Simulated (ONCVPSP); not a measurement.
# Pseudopotential generation for Pm: ONCV, PBE

Task: generate the file, and judge it by its errors in other configurations, its logarithmic derivatives, its ghosts and its cutoff.

The numbers are computed with ONCVPSP 4.0.1 (PBE, scalar-relativistic, spin-unpolarised reference atom).

## (1) Starting point

The settings as typed:

```json
{"element": "promethium (Pm, Z = 61)", "type": "optimised norm-conserving Vanderbilt (ONCV)", "frozen core": "[Kr] 4d10", "valence charge": "15", "reference configuration": "4f5 5s2 5p6 6s1.75 (charge +0.25)", "partial waves": "5s+6s: rc 2.75 bohr, ncon 4, nbas 8, qcut 3.4 1/bohr, 2 projectors; 5p: rc 2.65 bohr, ncon 5, nbas 9, qcut 6.5 1/bohr, 2 projectors, debl 0.5 Ha; d scattering state at 0.32 Ha: rc 2.80 bohr, ncon 5, nbas 8, qcut 3.8 1/bohr, 1 projector; 4f: rc 1.30 bohr, ncon 4, nbas 8, qcut 11.8 1/bohr, 3 projectors, debl 1.3 Ha", "local potential": "polynomial inside 0.85 bohr (lpopt 4, dvloc0 1 Ha)", "core correction": "polynomial model core, fcfact 0.15"}
```

## (2) Generating the potential

The input, Pm.dat:

```
# ATOM AND REFERENCE CONFIGURATION
# atsym  z   nc   nv     iexc    psfile
  Pm 61.00    9    4        4      upf
#
#   n    l    f
    1    0    2.00
    2    0    2.00
    2    1    6.00
    3    0    2.00
    3    1    6.00
    3    2   10.00
    4    0    2.00
    4    1    6.00
    4    2   10.00
    4    3    5.00
    5    0    2.00
    5    1    6.00
    6    0    1.75
#
# PSEUDOPOTENTIAL AND OPTIMIZATION
# lmax
    3
#
#   l,   rc,      ep,       ncon, nbas, qcut
    0    2.75    0.00    4    8    3.40
    1    2.65    0.00    5    9    6.50
    2    2.80    0.32    5    8    3.80
    3    1.30    0.00    4    8   11.80
#
# LOCAL POTENTIAL
# lloc, lpopt,  rc(5),   dvloc0
    4    4    0.85    1.00
#
# VANDERBILT-KLEINMAN-BYLANDER PROJECTORs
# l, nproj, debl
    0    2    1.70
    1    2    0.50
    2    1    2.60
    3    3    1.30
#
# MODEL CORE CHARGE
# icmod, fcfact, rcfact
    1    0.15    0.00
#
# LOG DERIVATIVE ANALYSIS
# epsh1, epsh2, depsh
   -3.00    5.00    0.02
#
# OUTPUT GRID
# rlmax, drl
    6.00    0.01
#
# TEST CONFIGURATIONS
# ncnf
    4
# nvcnf
#   n    l    f
    4
    4    3    5.00
    5    0    2.00
    5    1    6.00
    6    0    2.00
#
    4
    4    3    5.00
    5    0    2.00
    5    1    6.00
    6    0    1.00
#
    4
    4    3    5.00
    5    0    2.00
    5    1    6.00
    6    0    0.00
#
    5
    4    3    5.00
    5    0    2.00
    5    1    6.00
    6    0    0.00
    5    2    1.00
#
```

Launch:

```sh
oncvpsp.x < Pm.dat > Pm.out
```

The output, Pm.out (without the consistency checks and plot data):

```text
ONCVPSP  (Optimized Norm-Conservinng Vanderbilt PSeudopotential)
scalar-relativistic version 4.0.1

#   n    l    f        energy (Ha)
    1    0    2.00    -1.6546716E+03
    2    0    2.00    -2.6906990E+02
    2    1    6.00    -2.4027870E+02
    3    0    2.00    -5.8714750E+01
    3    1    6.00    -4.9675805E+01
    3    2   10.00    -3.7293038E+01
    4    0    2.00    -1.1714874E+01
    4    1    6.00    -8.7493475E+00
    4    2   10.00    -4.5622081E+00
    4    3    5.00    -1.3016614E-01
    5    0    2.00    -1.5904179E+00
    5    1    6.00    -8.8477425E-01
    6    0    1.75    -1.7181953E-01

Reference configufation results
  iterations    36
  all-electron total energy (Ha)   -1.00205283D+04

Begin loop to  construct optimized pseudo wave functions
and semi-local pseudopoentials for all angular momenta

Calculating optimized projector #   1

 for l=   0

    Fraction of norm inside rc  0.986317
    Optimizing pswf for qcut=   3.40 a_B^-1,  ecut=   5.76 Ha
    Residual kinetic energy error=  1.42D-05 Ha

    Energy error per electron        Cutoff
         Ha          eV             Ha
         0.01000     0.27211        2.50
         0.00100     0.02721        3.41
         0.00010     0.00272        4.15
         0.00001     0.00027        9.69

Calculating optimized projector #   2

 for l=   0

    Fraction of norm inside rc  0.126570
    Optimizing pswf for qcut=   3.40 a_B^-1,  ecut=   5.76 Ha
    Residual kinetic energy error=  1.36D-04 Ha

    Energy error per electron        Cutoff
         Ha          eV             Ha
         0.01000     0.27211        1.98
         0.00100     0.02721        2.89
         0.00010     0.00272        6.51
         0.00001     0.00027       27.35

WARNING wellstate: negative energy specified for n= 6 l=  1
WARNING scattering state with energy  0.25000000
WARNING will be used for the first projector

   Wellstate for l =  1  n =  7
     eigenvalue =   0.2500
     asymptotic potential =   0.7500
     half-point radius =  9.5629

Calculating optimized projector #   1

 for l=   1

    Fraction of norm inside rc  0.930108
    Optimizing pswf for qcut=   6.50 a_B^-1,  ecut=  21.14 Ha
    Residual kinetic energy error=  3.69D-08 Ha

    Energy error per electron        Cutoff
         Ha          eV             Ha
         0.01000     0.27211        4.46
         0.00100     0.02721       11.24
         0.00010     0.00272       14.57
         0.00001     0.00027       16.87

Calculating optimized projector #   2

 for l=   1

    Fraction of norm inside rc  0.064838
    Optimizing pswf for qcut=   6.50 a_B^-1,  ecut=  21.14 Ha
    Residual kinetic energy error=  2.26D-08 Ha

    Energy error per electron        Cutoff
         Ha          eV             Ha
         0.01000     0.27211        3.50
         0.00100     0.02721        7.33
         0.00010     0.00272       13.10
         0.00001     0.00027       16.04

WARNING wellstate: moderately localized bound state found for n= 5 l=  2
WARNING scattering state with energy  0.05000000
WARNING will be used for the first projector

   Wellstate for l =  2  n =  6
     eigenvalue =   0.0500
     asymptotic potential =   0.5500
     half-point radius = 16.4331

Calculating optimized projector #   1

 for l=   2

    Fraction of norm inside rc  0.111751
    Optimizing pswf for qcut=   3.80 a_B^-1,  ecut=   7.21 Ha
    Residual kinetic energy error=  1.23D-04 Ha

    Energy error per electron        Cutoff
         Ha          eV             Ha
         0.01000     0.27211        3.64
         0.00100     0.02721        5.60
         0.00010     0.00272        7.48
         0.00001     0.00027       20.72

   Wellstate for l =  3  n =  5
     eigenvalue =   1.1698
     asymptotic potential =   1.6698
     half-point radius =  3.0294

   Wellstate for l =  3  n =  6
     eigenvalue =   2.4698
     asymptotic potential =   2.9698
     half-point radius =  3.3087

Calculating optimized projector #   1

 for l=   3

    Fraction of norm inside rc  0.745922
    Optimizing pswf for qcut=  11.80 a_B^-1,  ecut=  69.64 Ha
    Residual kinetic energy error=  2.93D-04 Ha

    Energy error per electron        Cutoff
         Ha          eV             Ha
         0.01000     0.27211       57.33
         0.00100     0.02721       65.10
         0.00010     0.00272      120.48

Calculating optimized projector #   2

 for l=   3

    Fraction of norm inside rc  0.107753
    Optimizing pswf for qcut=  11.80 a_B^-1,  ecut=  69.64 Ha
    Residual kinetic energy error=  2.56D-04 Ha

    Energy error per electron        Cutoff
         Ha          eV             Ha
         0.01000     0.27211       55.64
         0.00100     0.02721       64.88
         0.00010     0.00272       84.65
         0.00001     0.00027      168.54

Calculating optimized projector #   3

 for l=   3

    Fraction of norm inside rc  0.069775
    Optimizing pswf for qcut=  11.80 a_B^-1,  ecut=  69.64 Ha
    Residual kinetic energy error=  5.70D-04 Ha

    Energy error per electron        Cutoff
         Ha          eV             Ha
         0.01000     0.27211       57.74
         0.00100     0.02721       67.43
         0.00010     0.00272       90.78
         0.00001     0.00027      167.23

Construct Vanderbilt / Kleinmman-Bylander projectors

B matrix Hermiticity error, ll=   0
   1   2    1.0061E-04

  Orthonormal projector coefficients  1.3690E+01  9.7052E-01

B matrix Hermiticity error, ll=   1
   1   2   -6.2309E-05

  Orthonormal projector coefficients  1.0552E+01  7.1249E-01

B matrix Hermiticity error, ll=   3
   1   2    2.6873E-04
   1   3   -4.1044E-04
   2   3    1.0645E-04

  Orthonormal projector coefficients -6.0844E+01 -1.1404E+01 -4.3526E+00

Model core correction analysis
  based on d2Exc/dn_idn_j

d2excae - all-electron derivatives

   -1.750330D-02   -1.310157D-02   -1.017281D-02   -9.877517D-04
   -1.308485D-02   -2.565801D-02   -2.228687D-02   -1.356418D-03
   -1.015327D-02   -2.231859D-02   -2.240501D-02   -1.477087D-03
   -1.122756D-03   -1.590754D-03   -2.012982D-03   -7.813788D-04

d2excps - pseudofunction derivatives with no core correction

   -4.504590D-02   -2.731265D-02   -1.480645D-02   -2.093426D-03
   -2.729560D-02   -2.940411D-02   -2.102117D-02   -1.945927D-03
   -1.478720D-02   -2.105274D-02   -2.352721D-02   -1.403043D-03
   -2.228905D-03   -2.180347D-03   -1.940552D-03   -8.489786D-04

rms 2nd derivative error    8.757471E-03

Polynomial model core charge

d2excps - pseudofunction derivatives with core correction

   -2.793901D-02   -1.890743D-02   -1.208684D-02   -1.383870D-03
   -1.889101D-02   -2.063624D-02   -1.863997D-02   -1.174934D-03
   -1.206733D-02   -1.867144D-02   -2.222149D-02   -1.242277D-03
   -1.518848D-03   -1.409246D-03   -1.778199D-03   -7.743717D-04

rms 2nd derivative error    3.840524E-03

Pseudoatom total energy  -68.909190

Diagnostic tests using Vanderbilt-Kleinman-Bylander pseudopotentials
  1 or more projectors used as specified by nproj input data

   l    rcore       rmatch      e in        delta e   norm test  slope test

   0   2.7513457   2.8348825  -1.5904179   0.0000006   1.0001370   1.0001256
   0   2.7513457   2.8348825  -0.1718195   0.0000003   1.0000130   1.0000101

   1   2.6543444   2.7349361  -0.8847742  -0.0000004   1.0000700   1.0000702
   1   2.6543444   2.7349361   0.2500000   0.0000037   1.0001637   1.0001637

   2   2.8011677   2.8862172   0.0500000   0.0000001   1.0000003   1.0000003

   3   1.3025595   1.3421080  -0.1301661   0.0000003   1.0002368   1.0001880
   3   1.3025595   1.3421080   1.1698338   0.0000043   1.0004367   1.0004367
   3   1.3025595   1.3421080   2.4698338   0.0000909   1.0004624   1.0004624

 Testing for bound ghosts
   n   l    E NL Schr. Eq   E Basis Diag.   E Cutoff

       0                       -4.416346     35.10  WARNING - GHOST(-)
   1   0       -1.590417       -1.590341     35.10
   2   0       -0.171819       -0.164146     35.10

   2   1       -0.884775       -0.884764     56.33

   3   2       -0.113087       -0.110322     33.14

   4   3       -0.130166       -0.124186    290.86

 Testing for highly-localized positive-energy ghosts
       l    <radius>/rc     E Basis Diag.   E Cutoff

       1        0.214963        1.089379     56.33  WARNING - GHOST(+)

Test configuration 0

   n   l     f        eae           eps        diff
   1   0  2.0000-1654.67163886
   2   0  2.0000 -269.06990464
   2   1  6.0000 -240.27869742
   3   0  2.0000  -58.71475017
   3   1  6.0000  -49.67580523
   3   2 10.0000  -37.29303782
   4   0  2.0000  -11.71487390
   4   1  6.0000   -8.74934755
   4   2 10.0000   -4.56220812
   4   3  5.0000   -0.13016614   -0.13016580    3.48D-07
   5   0  2.0000   -1.59041787   -1.59041725    6.21D-07
   5   1  6.0000   -0.88477425   -0.88477465   -4.04D-07
   6   0  1.7500   -0.17181953   -0.17181918    3.43D-07

    Total energies and differences
      AE_ref= -1.00205283D+04  AE_tst= -1.00205283D+04  dif=  0.00D+00
      PS_ref= -6.89091902D+01  PS_tst= -6.89091902D+01  dif= -5.12D-13
      PSP excitation error=  5.12D-13

Test configuration 1

   n   l     f        eae           eps        diff
   1   0  2.0000-1654.62048062
   2   0  2.0000 -269.01893311
   2   1  6.0000 -240.22769498
   3   0  2.0000  -58.66406066
   3   1  6.0000  -49.62510933
   3   2 10.0000  -37.24231527
   4   0  2.0000  -11.66406730
   4   1  6.0000   -8.69849714
   4   2 10.0000   -4.51128569
   4   3  5.0000   -0.07911754   -0.07898871    1.29D-04
   5   0  2.0000   -1.53879494   -1.53892345   -1.29D-04
   5   1  6.0000   -0.83317548   -0.83323420   -5.87D-05
   6   0  2.0000   -0.13017728   -0.13018991   -1.26D-05

    Total energies and differences
      AE_ref= -1.00205283D+04  AE_tst= -1.00205662D+04  dif= -3.79D-02
      PS_ref= -6.89091902D+01  PS_tst= -6.89469078D+01  dif= -3.77D-02
      PSP excitation error= -1.98D-04

Test configuration 2

   n   l     f        eae           eps        diff
   1   0  2.0000-1654.84206481
   2   0  2.0000 -269.23945491
   2   1  6.0000 -240.44835770
   3   0  2.0000  -58.88320793
   3   1  6.0000  -49.84428540
   3   2 10.0000  -37.46161838
   4   0  2.0000  -11.88371309
   4   1  6.0000   -8.91833773
   4   2 10.0000   -4.73143928
   4   3  5.0000   -0.29959367   -0.30025049   -6.57D-04
   5   0  2.0000   -1.76174429   -1.76143345    3.11D-04
   5   1  6.0000   -1.05558697   -1.05538291    2.04D-04
   6   0  1.0000   -0.30540533   -0.30536372    4.16D-05

    Total energies and differences
      AE_ref= -1.00205283D+04  AE_tst= -1.00203499D+04  dif=  1.78D-01
      PS_ref= -6.89091902D+01  PS_tst= -6.87309919D+01  dif=  1.78D-01
      PSP excitation error=  1.59D-04

Test configuration 3

   n   l     f        eae           eps        diff
   1   0  2.0000-1655.10355093
   2   0  2.0000 -269.49922822
   2   1  6.0000 -240.70831965
   3   0  2.0000  -59.14099417
   3   1  6.0000  -50.10211002
   3   2 10.0000  -37.71962602
   4   0  2.0000  -12.14207123
   4   1  6.0000   -9.17693705
   4   2 10.0000   -4.99040636
   4   3  5.0000   -0.55824822   -0.56053032   -2.28D-03
   5   0  2.0000   -2.02301919   -2.02254956    4.70D-04
   5   1  6.0000   -1.31466065   -1.31411077    5.50D-04

    Total energies and differences
      AE_ref= -1.00205283D+04  AE_tst= -1.00199479D+04  dif=  5.80D-01
      PS_ref= -6.89091902D+01  PS_tst= -6.83289009D+01  dif=  5.80D-01
      PSP excitation error=  1.31D-04

Test configuration 4

   n   l     f        eae           eps        diff
   1   0  2.0000-1654.78080271
   2   0  2.0000 -269.17583008
   2   1  6.0000 -240.38473637
   3   0  2.0000  -58.82177630
   3   1  6.0000  -49.78282351
   3   2 10.0000  -37.39975289
   4   0  2.0000  -11.82147507
   4   1  6.0000   -8.85569967
   4   2 10.0000   -4.66792270
   4   3  5.0000   -0.23567606   -0.23923700   -3.56D-03
   5   0  2.0000   -1.69414950   -1.69699198   -2.84D-03
   5   1  6.0000   -0.99216540   -0.99170904    4.56D-04
   5   2  1.0000   -0.22367922   -0.22322598    4.53D-04

    Total energies and differences
      AE_ref= -1.00205283D+04  AE_tst= -1.00203046D+04  dif=  2.24D-01
      PS_ref= -6.89091902D+01  PS_tst= -6.86852010D+01  dif=  2.24D-01
      PSP excitation error= -3.13D-04
```

It took 7.5 s on 1 thread of AMD EPYC 9R45, shared host.

The projector energies used in the p channel were -0.885, 0.250 Ha; the program set a typed value aside. The projector energies used in the d channel were 0.050 Ha; the program set a typed value aside.

All-electron and pseudo partial waves u(r) = r·R(r), from the program's wave files:

```tsv
r (bohr)	5p AE	5p PS
0.140	0.2056	0.0162
0.280	0.0664	0.0643
0.420	-0.3893	0.1423
0.560	-0.4080	0.2463
0.700	-0.1299	0.3689
0.840	0.2155	0.4996
0.980	0.5090	0.6252
1.120	0.7143	0.7324
1.260	0.8342	0.8102
1.400	0.8845	0.8527
1.540	0.8837	0.8592
1.680	0.8483	0.8343
1.820	0.7917	0.7855
1.960	0.7236	0.7217
2.100	0.6511	0.6508
2.240	0.5789	0.5789
2.380	0.5098	0.5098
2.520	0.4457	0.4457
2.660	0.3874	0.3874
2.800	0.3351	0.3351
2.940	0.2887	0.2887
3.080	0.2480	0.2480
3.220	0.2125	0.2125
3.360	0.1817	0.1817
3.500	0.1551	0.1550
3.640	0.1321	0.1321
```

Densities times 4π (e/bohr³); a dash where the program caps the true core:

```tsv
r (bohr)	pseudo valence	true core	model core
0.140	3.183	–	30.85
0.420	9.522	–	27.9
0.700	16.97	61.35	18.29
0.980	8.378	9.909	7.089
1.260	4.806	1.343	1.339
1.540	2.951	0.1825	0.1825
1.820	1.625	0.0255	0.0255
2.100	0.8237	0.003686	0.003686
2.380	0.4132	0.0005469	0.0005469
2.660	0.2197	8.291e-05	8.291e-05
2.940	0.1295	1.278e-05	1.278e-05
3.220	0.08521	2.012e-06	2.012e-06
3.500	0.06107	3e-07	3e-07
```

## (3) Transferability, from the output's test configurations

4 tests are set aside: for configurations with 4f electrons this program's all-electron energy can differ from that of ld1.x by tens of meV, so the printed difference can't be read as the potential's error alone.

## (4) Logarithmic derivatives

Taken from the files of the generation run. The phase is arctan(r·R′/R) of the radial function R, unwrapped, with energies in Ha. A pole is an energy at which the radial function vanishes at the test radius. The pseudo phase is shifted by a multiple of π to meet the all-electron one at the reference energy. Levels narrower than the energy grid can be missing from the poles. The last column is the largest difference on the grid between −0.5 and +0.5 Ha.

```tsv
channel	radius (bohr)	reference (Ha)	poles AE	poles PS	window around the reference with phases within 0.05 rad (Ha)	largest difference near zero (rad)
s	2.78	-0.17	-1.53, 1.72	-1.53, 1.63, 4.36	below 2.3	0.002
p	2.69	-0.88	-0.70, 2.75	-0.70, 1.08, 2.78	below 1.0	0.000
d	2.83	0.05	0.39, 3.47	0.39, 1.96, 4.17	below 1.0	0.007
f	1.32	-0.13	0.75	0.75	the whole range	0.000
```

Phases (rad) along the scan:

```tsv
E (Ha)	d AE	d PS	f AE	f PS
-2.98	1.396	1.396	1.124	1.124
-2.54	1.377	1.377	1.062	1.062
-2.10	1.351	1.351	0.968	0.968
-1.66	1.311	1.310	0.810	0.810
-1.22	1.240	1.239	0.497	0.497
-0.78	1.066	1.064	-0.155	-0.155
-0.34	0.083	0.076	-0.902	-0.902
0.10	-1.365	-1.365	-1.300	-1.300
0.54	-1.638	-1.643	-1.503	-1.503
0.98	-1.853	-1.901	-1.631	-1.631
1.42	-2.591	-3.702	-1.732	-1.732
1.86	-4.213	-4.633	-1.826	-1.826
2.30	-4.515	-5.215	-1.930	-1.930
2.74	-4.620	-7.533	-2.061	-2.061
3.18	-4.681	-7.727	-2.249	-2.249
3.62	-4.728	-7.798	-2.544	-2.544
4.06	-4.775	-7.844	-2.992	-2.992
4.50	-4.839	-7.884	-3.502	-3.502
4.94	-4.971	-7.927	-3.885	-3.886
```

## (5) Convergence and ghost test

From the same output: the cutoffs (Ha) at which the residual kinetic energy of the hardest occupied pseudo-wave falls to 1 and 0.1 mHa per electron are 65 Ha and 120 Ha.

The program's own ghost test: GHOST(-) flagged for s at -120.2 eV; GHOST(+) flagged for p at 29.6 eV.

Cutoff (Ha) at which the first wave of each channel reaches a given error (Ha per electron):

```tsv
error	s	p	d	f
1.0e-02	2.5	4.5	3.6	57.3
3.2e-03	3.0	8.7	4.7	61.6
1.0e-03	3.4	11.2	5.6	65.1
3.2e-04	3.8	13.1	6.5	70.1
1.0e-04	4.2	14.6	7.5	120.5
3.2e-05	4.7	15.8	11.4	170.1
```

## (6) What came out

| quantity | value |
| --- | --- |
| cutoffs for 1 and 0.1 mHa per electron, occupied waves | 65 Ha and 120 Ha |
| bound ghosts | s at -120.17 eV |
| GHOST(+) flags | p at 30 eV |
| largest phase difference near zero energy, channels read | 0.007 rad |
| rms error of d²Exc/dn², without and with the model core | 8.76 and 3.84 mHa |
| projector energies reset by the program | p: -0.885, 0.250 Ha; d: 0.050 Ha |

In words: It has a bound ghost (s), a state that the atom doesn't have, and that rules the file out. By its cutoff, 65 Ha for the looser tolerance, it is very hard. At the looser tolerance the 4f wave is the slowest; 5p needs 11 Ha. Near zero energy the phases of the channels with partial waves agree within 0.007 rad. The program also flags highly localised states, GHOST(+) (p).
